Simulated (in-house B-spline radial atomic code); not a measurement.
# No²⁵⁺: excited configurations

Aim: the energies of several excited configurations of No²⁵⁺ above a reference configuration, each from its own self-consistent run.

The numbers are computed with in-house B-spline radial atomic code version 1 (Dirac-Hartree-Fock, average of configuration, Fermi nucleus, basis-set limit), except any that are marked as measured or tabulated.

## Step 1: The system

| Item | Value |
| --- | --- |
| element | nobelium (Z = 102) |
| charge | +25 |
| electrons | 77 |
| configuration | [Xe] 4f14 5d9 |
| Hamiltonian | Dirac-Coulomb |
| nucleus | Fermi, rms radius 5.899 fm |

Outer shells as boxes (Hund's rule):

[Xe] 4f14 5d9
```
[Xe] core
4f [↑↓][↑↓][↑↓][↑↓][↑↓][↑↓][↑↓]
5d [↑↓][↑↓][↑↓][↑↓][↑ ]
```

The boxes draw the filling by Hund's rule, which heavy ions in jj coupling don't follow; these runs average over all states of the configuration.

Input settings:

```ini
Z = 102
electrons = 77.0
configuration = [Xe] 4f14 5d9
hamiltonian = dirac
method = hf
spin_polarised = False
nucleus = fermi
rms_radius = 5.8989240695087215
mass_number = 259
atomic_mass = 259.100998364
speed_of_light = 137.035999084
```

The reference is known from an earlier run: -36514.114053 hartree in all. Up to eight levels, counted from the top:

```csv
orbital,occupation,energy (eV),<r> (bohr)
4d5/2,6,-1733.91,0.3075
4f5/2,6,-1305.81,0.2885
4f7/2,8,-1284.45,0.2936
5s1/2,2,-1115.52,0.5349
5p1/2,2,-1023.28,0.5457
5p3/2,4,-899.20,0.6093
5d3/2,3.6,-757.19,0.6385
5d5/2,5.4,-736.75,0.6572
```

## Step 2: Configuration [Kr] 4d9 4f14 5s2 5p6 5d9 8s1

The settings differ from step 1 so:

```diff
@@ -2,3 +2,3 @@
 electrons = 77.0
-configuration = [Xe] 4f14 5d9
+configuration = [Kr] 4d9 4f14 5s2 5p6 5d9 8s1
 hamiltonian = dirac
```

From the run's result record (rounded, not every field):

```text
status: converged
scf [iteration, energy, orbital gradient]:
  - [1, -36353.3665316, 7.06]
  - [2, -36424.5111883, 4.37]
  - [3, -36456.9552263, 0.715]
  - [4, -36458.5613984, 0.288]
  - [5, -36458.8809467, 0.152]
  - [6, -36458.917491, 0.0635]
  - [7, -36458.9260508, 0.00769]
  - [8, -36458.926291, 0.00201]
  - [9, -36458.92631, 0.000668]
  - [10, -36458.9263104, 9.74e-05]
  - [11, -36458.9263105, 3.76e-05]
  - [12, -36458.9263105, 7.14e-06]
  - [13, -36458.9263105, 2.39e-06]
  - [14, -36458.9263105, 3.01e-07]
energy [hartree]: {"total": -36458.9263105, "kinetic": 47663.6047012, "nuclear": -94963.4567816, "coulomb": 11373.5466953, "exact_exchange": -532.620925451}
breit [hartree]: {"gaunt": 61.50248, "retardation": -6.379808, "frequency_dependence": -1.659278}
qed [hartree]: {"self_energy": 54.00924, "uehling": -16.0262, "wichmann_kroll": 0.9474089}
recoil [hartree]: 0.04148494
total_with_corrections [hartree]: -36366.4909866
orbitals [hartree, bohr; first row names the columns]:
  - ["name", "occ", "eps", "<r>"]
  - ["1s1/2", 2.0, -5552.9603, 0.01162]
  - ["2s1/2", 2.0, -1109.1211, 0.047826]
  - ["2p1/2", 2.0, -1073.6539, 0.038105]
  - ["2p3/2", 4.0, -835.07987, 0.049758]
  - ["3s1/2", 2.0, -311.47719, 0.12516]
  - ["3p1/2", 2.0, -295.1965, 0.11686]
  - ["3p3/2", 4.0, -238.19196, 0.13753]
  - ["3d3/2", 4.0, -213.19792, 0.11817]
  - ["3d5/2", 6.0, -202.49283, 0.12409]
  - ["4s1/2", 2.0, -103.79332, 0.26855]
  - ["4p1/2", 2.0, -96.123238, 0.2652]
  - ["4p3/2", 4.0, -80.129949, 0.30252]
  - ["4d3/2", 3.6, -64.543137, 0.279]
  - ["4d5/2", 5.4, -61.773417, 0.28929]
  - ["4f5/2", 6.0, -49.736024, 0.28639]
  - ["4f7/2", 8.0, -48.941297, 0.2913]
  - ["5s1/2", 2.0, -42.175993, 0.53035]
  - ["5p1/2", 2.0, -38.75968, 0.54047]
  - ["5p3/2", 4.0, -34.080198, 0.60267]
  - ["5d3/2", 3.6, -32.579775, 0.64565]
  - ["5d5/2", 5.4, -31.733388, 0.6641]
  - ["8s1/2", 1.0, -9.2757761, 2.1199]
sum_r [bohr^k]: {"-1": 931.3669, "1": 24.12113, "2": 15.42034}
energy_minus_base [hartree]: 55.1877428
energy_minus_base_with_corrections [hartree]: 55.1304602
```

Run time: 1.3 s. Hardware: 1 thread, shared host.

energy_minus_base is the energy less that of the reference run.

## Step 3: Configuration [Xe] 4f14 5d8 9s1

The settings differ from step 2 so:

```diff
@@ -2,3 +2,3 @@
 electrons = 77.0
-configuration = [Kr] 4d9 4f14 5s2 5p6 5d9 8s1
+configuration = [Xe] 4f14 5d8 9s1
 hamiltonian = dirac
```

From the record:

```text
status: converged
scf [iteration, energy, orbital gradient]:
  - [1, -36394.6642635, 4.2]
  - [2, -36479.7753738, 1.69]
  - [3, -36492.2607022, 0.525]
  - [4, -36493.4470903, 0.161]
  - [5, -36493.5525734, 0.0598]
  - [6, -36493.5715199, 0.00277]
  - [7, -36493.5715393, 0.000215]
  - [8, -36493.5715394, 8.82e-06]
  - [9, -36493.5715394, 3.15e-07]
energy [hartree]: {"total": -36493.5715394, "kinetic": 47696.5902157, "nuclear": -95084.5132217, "coulomb": 11430.9018398, "exact_exchange": -536.550373155}
breit [hartree]: {"gaunt": 61.56575, "retardation": -6.388045, "frequency_dependence": -1.658946}
qed [hartree]: {"self_energy": 53.99995, "uehling": -16.02321, "wichmann_kroll": 0.9472361}
recoil [hartree]: 0.04146291
total_with_corrections [hartree]: -36401.0873401
orbitals [hartree, bohr; first row names the columns]:
  - ["name", "occ", "eps", "<r>"]
  - ["1s1/2", 2.0, -5551.7342, 0.01162]
  - ["2s1/2", 2.0, -1107.9121, 0.047829]
  - ["2p1/2", 2.0, -1072.4354, 0.038107]
  - ["2p3/2", 4.0, -833.87991, 0.049762]
  - ["3s1/2", 2.0, -310.44646, 0.12519]
  - ["3p1/2", 2.0, -294.15168, 0.11689]
  - ["3p3/2", 4.0, -237.18455, 0.13759]
  - ["3d3/2", 4.0, -212.16326, 0.11808]
  - ["3d5/2", 6.0, -201.46915, 0.12398]
  - ["4s1/2", 2.0, -103.10775, 0.26909]
  - ["4p1/2", 2.0, -95.465061, 0.26581]
  - ["4p3/2", 4.0, -79.560337, 0.30335]
  - ["4d3/2", 4.0, -67.603208, 0.29654]
  - ["4d5/2", 6.0, -64.786537, 0.30725]
  - ["5s1/2", 2.0, -41.911599, 0.53297]
  - ["5p1/2", 2.0, -38.493283, 0.54339]
  - ["5p3/2", 4.0, -33.88091, 0.60619]
  - ["4f5/2", 6.0, -49.068636, 0.28814]
  - ["4f7/2", 8.0, -48.281731, 0.29316]
  - ["5d3/2", 3.2, -28.685358, 0.63405]
  - ["5d5/2", 4.8, -27.922506, 0.6523]
  - ["9s1/2", 1.0, -6.7953081, 2.8843]
sum_r [bohr^k]: {"-1": 932.5537, "1": 24.65361, "2": 19.43303}
energy_minus_base [hartree]: 20.5425138
energy_minus_base_with_corrections [hartree]: 20.5341067
```

Wall time 0.95 s (1 thread, shared host).

## Step 4: Configuration [Kr] 4d10 4f14 5s2 5p5 5d9 7g1

The settings differ from step 3 so:

```diff
@@ -2,3 +2,3 @@
 electrons = 77.0
-configuration = [Xe] 4f14 5d8 9s1
+configuration = [Kr] 4d10 4f14 5s2 5p5 5d9 7g1
 hamiltonian = dirac
```

From the record:

```text
status: converged
scf [iteration, energy, orbital gradient]:
  - [1, -36387.8895152, 4.27]
  - [2, -36473.3023511, 1.78]
  - [3, -36485.8996443, 0.552]
  - [4, -36487.0940115, 0.169]
  - [5, -36487.2000945, 0.0625]
  - [6, -36487.2191643, 0.00257]
  - [7, -36487.2191787, 0.000184]
  - [8, -36487.2191788, 9.93e-06]
  - [9, -36487.2191788, 3.99e-07]
energy [hartree]: {"total": -36487.2191788, "kinetic": 47682.7889062, "nuclear": -95068.5366476, "coulomb": 11434.1671184, "exact_exchange": -535.638555833}
breit [hartree]: {"gaunt": 61.51982, "retardation": -6.381939, "frequency_dependence": -1.655874}
qed [hartree]: {"self_energy": 53.98539, "uehling": -16.02031, "wichmann_kroll": 0.9470435}
recoil [hartree]: 0.04147879
total_with_corrections [hartree]: -36394.7835671
orbitals [hartree, bohr; first row names the columns]:
  - ["name", "occ", "eps", "<r>"]
  - ["1s1/2", 2.0, -5551.8321, 0.01162]
  - ["2s1/2", 2.0, -1107.9067, 0.047828]
  - ["2p1/2", 2.0, -1072.444, 0.038106]
  - ["2p3/2", 4.0, -833.87033, 0.049762]
  - ["3s1/2", 2.0, -310.40461, 0.12519]
  - ["3p1/2", 2.0, -294.1086, 0.11689]
  - ["3p3/2", 4.0, -237.13978, 0.13759]
  - ["3d3/2", 4.0, -212.12958, 0.11807]
  - ["3d5/2", 6.0, -201.43459, 0.12398]
  - ["4s1/2", 2.0, -103.04251, 0.26909]
  - ["4p1/2", 2.0, -95.398943, 0.26601]
  - ["4p3/2", 4.0, -79.490011, 0.30368]
  - ["4d3/2", 4.0, -67.554103, 0.29642]
  - ["4d5/2", 6.0, -64.737459, 0.30715]
  - ["4f5/2", 6.0, -49.01797, 0.28806]
  - ["4f7/2", 8.0, -48.231477, 0.29308]
  - ["5s1/2", 2.0, -41.731282, 0.53279]
  - ["5p1/2", 1.6667, -38.429513, 0.5431]
  - ["5p3/2", 3.3333, -33.828455, 0.6056]
  - ["5d3/2", 3.6, -28.54821, 0.63419]
  - ["5d5/2", 5.4, -27.781375, 0.65235]
  - ["7g7/2", 0.44444, -7.6263115, 2.1493]
  - ["7g9/2", 0.55556, -7.6188919, 2.152]
sum_r [bohr^k]: {"-1": 932.397, "1": 23.9774, "2": 15.55907}
energy_minus_base [hartree]: 26.8948745
energy_minus_base_with_corrections [hartree]: 26.8378797
```

Run time: 1.1 s. Hardware: 1 thread, shared host.

## Step 5: Configuration [Xe] 4f13 5d9 9d1

The settings differ from step 4 so:

```diff
@@ -2,3 +2,3 @@
 electrons = 77.0
-configuration = [Kr] 4d10 4f14 5s2 5p5 5d9 7g1
+configuration = [Xe] 4f13 5d9 9d1
 hamiltonian = dirac
```

From the record:

```text
status: converged
scf [iteration, energy, orbital gradient]:
  - [1, -36369.6213287, 4.38]
  - [2, -36458.8305277, 1.71]
  - [3, -36471.2653641, 0.537]
  - [4, -36472.4892661, 0.166]
  - [5, -36472.6029714, 0.0612]
  - [6, -36472.6222407, 0.00261]
  - [7, -36472.6222563, 0.000209]
  - [8, -36472.6222564, 7.49e-06]
  - [9, -36472.6222564, 2.66e-07]
energy [hartree]: {"total": -36472.6222564, "kinetic": 47678.8564413, "nuclear": -94977.9474719, "coulomb": 11360.1553074, "exact_exchange": -533.686533295}
breit [hartree]: {"gaunt": 61.57846, "retardation": -6.392026, "frequency_dependence": -1.660258}
qed [hartree]: {"self_energy": 54.00423, "uehling": -16.02332, "wichmann_kroll": 0.9472499}
recoil [hartree]: 0.04148142
total_with_corrections [hartree]: -36380.1264414
orbitals [hartree, bohr; first row names the columns]:
  - ["name", "occ", "eps", "<r>"]
  - ["1s1/2", 2.0, -5552.7875, 0.01162]
  - ["2s1/2", 2.0, -1109.0523, 0.047831]
  - ["2p1/2", 2.0, -1073.5528, 0.038109]
  - ["2p3/2", 4.0, -835.02961, 0.049767]
  - ["3s1/2", 2.0, -311.71054, 0.12519]
  - ["3p1/2", 2.0, -295.40752, 0.11688]
  - ["3p3/2", 4.0, -238.43544, 0.13756]
  - ["3d3/2", 4.0, -213.40583, 0.11805]
  - ["3d5/2", 6.0, -202.71482, 0.12395]
  - ["4s1/2", 2.0, -104.09117, 0.2685]
  - ["4p1/2", 2.0, -96.448407, 0.26514]
  - ["4p3/2", 4.0, -80.435098, 0.30237]
  - ["4d3/2", 4.0, -68.479335, 0.29529]
  - ["4d5/2", 6.0, -65.635889, 0.30588]
  - ["5s1/2", 2.0, -42.362519, 0.5302]
  - ["5p1/2", 2.0, -38.948381, 0.54021]
  - ["5p3/2", 4.0, -34.264007, 0.60238]
  - ["4f5/2", 5.5714, -50.043738, 0.28608]
  - ["4f7/2", 7.4286, -49.246233, 0.29099]
  - ["5d3/2", 3.6, -28.995917, 0.62915]
  - ["5d5/2", 5.4, -28.216017, 0.64732]
  - ["9d3/2", 0.4, -5.77084, 3.2854]
  - ["9d5/2", 0.6, -5.7088517, 3.322]
sum_r [bohr^k]: {"-1": 931.5089, "1": 25.31135, "2": 22.63257}
energy_minus_base [hartree]: 41.4917968
energy_minus_base_with_corrections [hartree]: 41.4950054
```

Run time: 1.8 s. Hardware: 1 thread, shared host.

## Step 6: Configuration [Kr] 4d9 4f14 5s2 5p6 5d9 6p1

The settings differ from step 5 so:

```diff
@@ -2,3 +2,3 @@
 electrons = 77.0
-configuration = [Xe] 4f13 5d9 9d1
+configuration = [Kr] 4d9 4f14 5s2 5p6 5d9 6p1
 hamiltonian = dirac
```

From the record:

```text
status: converged
scf [iteration, energy, orbital gradient]:
  - [1, -36363.5648154, 7.05]
  - [2, -36433.1862578, 4.34]
  - [3, -36466.4025447, 0.697]
  - [4, -36468.0264419, 0.287]
  - [5, -36468.3414335, 0.15]
  - [6, -36468.3788128, 0.063]
  - [7, -36468.3874851, 0.00802]
  - [8, -36468.3877405, 0.00198]
  - [9, -36468.3877597, 0.000661]
  - [10, -36468.3877602, 0.000102]
  - [11, -36468.3877602, 3.84e-05]
  - [12, -36468.3877602, 7.44e-06]
  - [13, -36468.3877602, 2.46e-06]
  - [14, -36468.3877602, 3.21e-07]
energy [hartree]: {"total": -36468.3877602, "kinetic": 47673.6248985, "nuclear": -95019.9738113, "coulomb": 11410.8740258, "exact_exchange": -532.912873257}
breit [hartree]: {"gaunt": 61.52003, "retardation": -6.382609, "frequency_dependence": -1.660518}
qed [hartree]: {"self_energy": 54.00556, "uehling": -16.02442, "wichmann_kroll": 0.9473236}
recoil [hartree]: 0.0414825
total_with_corrections [hartree]: -36375.9409071
orbitals [hartree, bohr; first row names the columns]:
  - ["name", "occ", "eps", "<r>"]
  - ["1s1/2", 2.0, -5552.3969, 0.01162]
  - ["2s1/2", 2.0, -1108.5831, 0.047827]
  - ["2p1/2", 2.0, -1073.1143, 0.038105]
  - ["2p3/2", 4.0, -834.54603, 0.049759]
  - ["3s1/2", 2.0, -310.96246, 0.12516]
  - ["3p1/2", 2.0, -294.68374, 0.11686]
  - ["3p3/2", 4.0, -237.6825, 0.13753]
  - ["3d3/2", 4.0, -212.68299, 0.11818]
  - ["3d5/2", 6.0, -201.97901, 0.12409]
  - ["4s1/2", 2.0, -103.30204, 0.26858]
  - ["4p1/2", 2.0, -95.635411, 0.26522]
  - ["4p3/2", 4.0, -79.64704, 0.30256]
  - ["4d3/2", 3.6, -64.085629, 0.27921]
  - ["4d5/2", 5.4, -61.316651, 0.28951]
  - ["4f5/2", 6.0, -49.247118, 0.28651]
  - ["4f7/2", 8.0, -48.45292, 0.29143]
  - ["5s1/2", 2.0, -41.731986, 0.53072]
  - ["5p1/2", 2.0, -38.322316, 0.54086]
  - ["5p3/2", 4.0, -33.653705, 0.60348]
  - ["5d3/2", 3.6, -32.125055, 0.64702]
  - ["5d5/2", 5.4, -31.281791, 0.66554]
  - ["6p1/2", 0.33333, -19.861082, 0.97288]
  - ["6p3/2", 0.66667, -18.183763, 1.0653]
sum_r [bohr^k]: {"-1": 931.921, "1": 23.05718, "2": 11.6526}
energy_minus_base [hartree]: 45.726293
energy_minus_base_with_corrections [hartree]: 45.6805397
```

Run time: 1.3 s. Hardware: 1 thread, shared host.

Radial density 4πr²n(r) and radial functions P(r) = rR(r):

```csv
r (bohr),4πr²n,4d5/2,5d5/2,6p3/2
0.00129,54.61,0.0001,0.0000,0.0048
0.00197,84.19,0.0004,0.0001,0.0102
0.00299,119.8,0.0014,0.0002,0.0210
0.00455,153.5,0.0044,0.0008,0.0420
0.00692,169.3,0.0137,0.0024,0.0805
0.0105,158.7,0.0408,0.0072,0.1433
0.0160,145.8,0.1158,0.0203,0.2282
0.0243,173.4,0.2969,0.0517,0.2952
0.0370,202.3,0.6626,0.1135,0.2450
0.0563,169.1,1.1735,0.1925,-0.0270
0.0857,188.9,1.3798,0.1939,-0.3702
0.130,173.3,0.4620,-0.0280,-0.2289
0.198,134.3,-1.4366,-0.3122,0.4442
0.301,125.9,-2.1148,0.0853,0.2660
0.458,53.47,-0.7514,1.2107,-0.7401
0.697,32.95,0.2616,1.4232,0.0296
1.06,4.608,0.1568,0.5035,1.2420
1.61,0.2318,0.0133,0.0404,0.5110
2.45,0.0005391,0.0001,0.0004,0.0269
3.73,5.579e-09,0.0000,0.0000,0.0001
```

On the record's full grid the radial density has clear maxima near r = 0.0069, 0.037, 0.11, 0.24 bohr.

X-ray form factor of the spherical density:

```csv
sinθ/λ (1/Å),f (electrons)
0,77.000
0.1,76.152
0.2,73.728
0.3,70.054
0.4,65.568
0.6,55.857
0.8,47.066
1,40.062
1.4,30.419
1.8,23.776
2.5,16.389
4,10.563
6,6.112
```

## Step 7: The excitation energies

| net move | configuration | energy above the reference (eV) | with Breit, QED, recoil (eV) | largest <r> (bohr) |
| --- | --- | --- | --- | --- |
| 5d → 9s | [Xe] 4f14 5d8 9s1 | 558.99 | 558.76 | 2.88 |
| 5p → 7g | [Kr] 4d10 4f14 5s2 5p5 5d9 7g1 | 731.85 | 730.30 | 2.15 |
| 4f → 9d | [Xe] 4f13 5d9 9d1 | 1129.05 | 1129.14 | 3.32 |
| 4d → 6p | [Kr] 4d9 4f14 5s2 5p6 5d9 6p1 | 1244.28 | 1243.03 | 1.07 |
| 4d → 8s | [Kr] 4d9 4f14 5s2 5p6 5d9 8s1 | 1501.73 | 1500.18 | 2.12 |

Quantum defects of the promoted electron, δ = n − ζ/√(−2ε) with ζ = 26 and ε its orbital energy in hartree:

| promotion | δ |
| --- | --- |
| 5d → 9s | 1.947 |
| 5p → 7g | 0.341 |
| 4f → 9d | 1.322 |
| 4d → 6p | 1.753 |
| 4d → 8s | 1.964 |

What this shows: The energies run from 558.99 eV (5d → 9s) to 1501.73 eV (4d → 8s). 3 of them lie more than 2 % above the ionisation threshold that Koopmans' theorem gives (736.75 eV), where such states can decay by emitting an electron. Two partly filled shells share a symmetry and can mix in the average, which may lower the energy, for: 4f → 9d; 4d → 6p; 4d → 8s. These are averages over configurations, without correlation, not spectroscopic levels.
